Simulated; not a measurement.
# CH2BNO2: ladder of methods at one geometry, by script

How do the methods compare on CH2BNO2, in result and in cost? Aim: a ladder of methods at one geometry, for CH2BNO2, run from a script. SMILES: N#COBO.

Computed with the Python package of the program. The levels of theory stand in the script.

**1. Starting point**

Bond lengths: N1–C2 1.202 Å, C2–O3 1.387 Å, O3–B4 1.504 Å, B4–O5 1.484 Å, B4–H6 1.165 Å, O5–H7 0.971 Å. Angles: N1–C2–O3 178.1°, C2–O3–B4 118.3°, O3–B4–O5 116.4°, O3–B4–H6 122.4°, O5–B4–H6 120.4°, B4–O5–H7 106.0°.

The script holds or builds the structure itself.

**2. The script**

ch2bno2_methods.py reads:

```python
"""One geometry of CH2BNO2, method by method."""

from pathlib import Path
import logging
import sys

import dft as az
import numpy as np

logging.basicConfig(stream=sys.stdout, format="%(levelname)s:%(name)s:%(message)s")
log = logging.getLogger("ch2bno2")
log.setLevel(logging.INFO)


def main() -> None:
    geometry_ang = [
        ("N", [0.6702, -2.1207, 1.9518]),
        ("C", [0.3214, -1.54, 0.9587]),
        ("O", [-0.0581, -0.9004, -0.2124]),
        ("B", [0.1596, 0.5839, -0.3168]),
        ("O", [-0.2885, 1.2285, -1.5761]),
        ("H", [0.4823, 1.2336, 0.5945]),
        ("H", [-1.2257, 1.447, -1.4455]),
    ]
    mol = az.Crystal.molecule()
    for symbol, xyz in geometry_ang:
        mol = mol.atom(symbol, xyz)

    setup = mol.calculation().basis(gaussian="cc-pVDZ").accuracy("medium")

    log.info("functional    E (Ha)        dipole (D)   HOMO (eV)  LUMO (eV)")
    for name in ["r2scan0", "pbe0", "revpbe", "cam_b3lyp", "r2scan"]:
        report = setup.functional(name).forces().orbitals().run(threads=1, runs_dir="runs").report
        lines = Path(report["orbitals_path"]).read_text().splitlines()
        field_of = lambda key: [line.split("=")[1].strip() for line in lines if line.startswith(key)]
        orbitals = [(27.211386 * float(e), s, float(n)) for e, s, n in zip(field_of("Ene="), field_of("Spin="), field_of("Occup="))]
        homo = max(e for e, _, n in orbitals if n > 0.5)
        lumo = min(e for e, _, n in orbitals if n < 0.5)
        dipole = 4.803205 * np.linalg.norm(report["charge_distribution"]["dipole_moment_e_ang"])
        log.info(f"{name:10s} {report['free_energy_ev'] / 27.211386246:14.6f} {dipole:9.3f} {homo:11.3f} {lumo:10.3f}")


if __name__ == "__main__":
    main()
```

**3. Running it**

Started as:

```
$ python ch2bno2_methods.py
```

The log of the run:

```text
INFO:ch2bno2:functional    E (Ha)        dipole (D)   HOMO (eV)  LUMO (eV)
INFO:ch2bno2:r2scan0       -269.197306     3.568      -9.304     -1.437
INFO:ch2bno2:pbe0          -269.077476     3.483      -9.067     -1.679
INFO:ch2bno2:revpbe        -269.313835     3.404      -7.517     -2.582
INFO:ch2bno2:cam_b3lyp     -269.269407     3.449     -10.428     -0.474
INFO:ch2bno2:r2scan        -269.243178     3.542      -7.970     -2.320
```

Wall time 15 s (1 thread of Arm Neoverse V1, shared host); peak memory 0.23 GiB.

**4. The engine's runs**

From the records of these 5 runs:

```csv
run,functional,energy (eV),SCF cycles,CPU time (s)
1,r2scan0,-7325.2319,18,4.2
2,pbe0,-7321.9711,18,2.4
3,revpbe,-7328.4028,18,1.9
4,cam_b3lyp,-7327.1939,18,2.7
5,r2scan,-7326.4801,18,3.7
```

Totals under unlike functionals or potentials can't be compared directly.

The fields below are those of run 1.

**5. Pictures from the orbitals**

The fields below are evaluated on a grid from the run's orbitals.

Frontier orbitals at r2SCAN0/cc-pVDZ, with the share of their density that lies nearest to each atom:

```csv
orbital,energy (eV),lies on
HOMO-1,-9.47,"N1 40 %; C2 23 %; O3, O5 about 15 % each"
HOMO,-9.30,N1 52 %; C2 26 %; O3 18 %
LUMO,-1.44,B4 59 %; H6 16 %; O3 9 %
```

ELF in a plane through or near 5 of the atoms.

Ten even steps from '0' (0.00) to '9' (1.00):
```
0000000000000000000000000000
0000000000000000000000000000
0000000000000000000000000000
0000000000000000000000000000
0000000000001100000000000000
0000001210026530000000000000
0000123442158860023210000000
0001355675576871146651000000
0014787852374772477873000000
0026895656177861575773000000
0036993575544525377773000000
0025898777511453345652000000
0003687655202999822220000000
0000244322006999930000000000
0000000000007999950000000000
0000000000005999940000000000
0000000000002688610000000000
0000000000000000000000000000
0000000000000000000000000000
0000000000000000000000000000
```
The map spans 11.1 Å across and 8.0 Å up, centred on the molecule. Atoms in the plane (x, y in Å): N1 (-3.0, -0.1), C2 (-1.8, 0.3), O3 (-0.5, 0.7), B4 (0.6, -0.3), H6 (0.4, -1.4).

log10 of the density (e/Å³) in the same plane.

Values, 10 rows by 14 columns:
```
-4.0 -4.0 -4.0 -4.0 -4.0 -4.0 -4.0 -4.0 -4.0 -4.0 -4.0 -4.0 -4.0 -4.0
-4.0 -4.0 -4.0 -4.0 -4.0 -4.0 -4.0 -4.0 -4.0 -4.0 -4.0 -4.0 -4.0 -4.0
-4.0 -4.0 -3.9 -2.9 -2.6 -2.4 -1.9 -2.2 -3.1 -3.1 -3.4 -4.0 -4.0 -4.0
-4.0 -3.3 -2.1 -1.4 -1.0 -0.9  0.0 -0.6 -1.5 -1.1 -1.4 -2.8 -4.0 -4.0
-4.0 -2.2 -0.9  0.0  0.2  0.2  1.4  0.2 -0.4  0.4 -0.1 -1.8 -4.0 -4.0
-4.0 -1.9 -0.5  1.0  0.3  0.0 -0.2 -0.1  0.0  0.4 -0.3 -1.9 -4.0 -4.0
-4.0 -2.5 -1.3 -0.6 -0.9 -1.2 -1.0  0.0 -0.3 -1.1 -1.5 -2.9 -4.0 -4.0
-4.0 -4.0 -2.8 -2.3 -2.3 -2.5 -1.6 -0.7 -1.0 -2.2 -3.1 -4.0 -4.0 -4.0
-4.0 -4.0 -4.0 -4.0 -4.0 -3.5 -2.5 -2.0 -2.2 -3.1 -4.0 -4.0 -4.0 -4.0
-4.0 -4.0 -4.0 -4.0 -4.0 -4.0 -3.8 -3.5 -3.6 -4.0 -4.0 -4.0 -4.0 -4.0
```
The map spans 11.1 Å across and 8.0 Å up, centred on the molecule. Atoms in the plane (x, y in Å): N1 (-3.0, -0.1), C2 (-1.8, 0.3), O3 (-0.5, 0.7), B4 (0.6, -0.3), H6 (0.4, -1.4).

On the surface of density 0.002 e/bohr³ the electrostatic potential runs from -1.53 V near N1 to 2.89 V near H7.

**6. What came out**

| quantity | value |
| --- | --- |
| runs compared | 5 |
| HOMO-LUMO gap of the mean field (r2SCAN0/cc-pVDZ) | 7.87 eV |

All 5 runs converged. Caveats:
- The geometry is a force-field or estimated start, not a minimum of this method, and the basis set is short of its limit. A lower total doesn't mark the better method: functionals have no common bound, and MP2 and coupled cluster aren't variational.
- Levels such as HOMO and LUMO are orbital energies: with these approximate functionals they aren't the ionisation energy and electron affinity, and their gap isn't the fundamental gap.
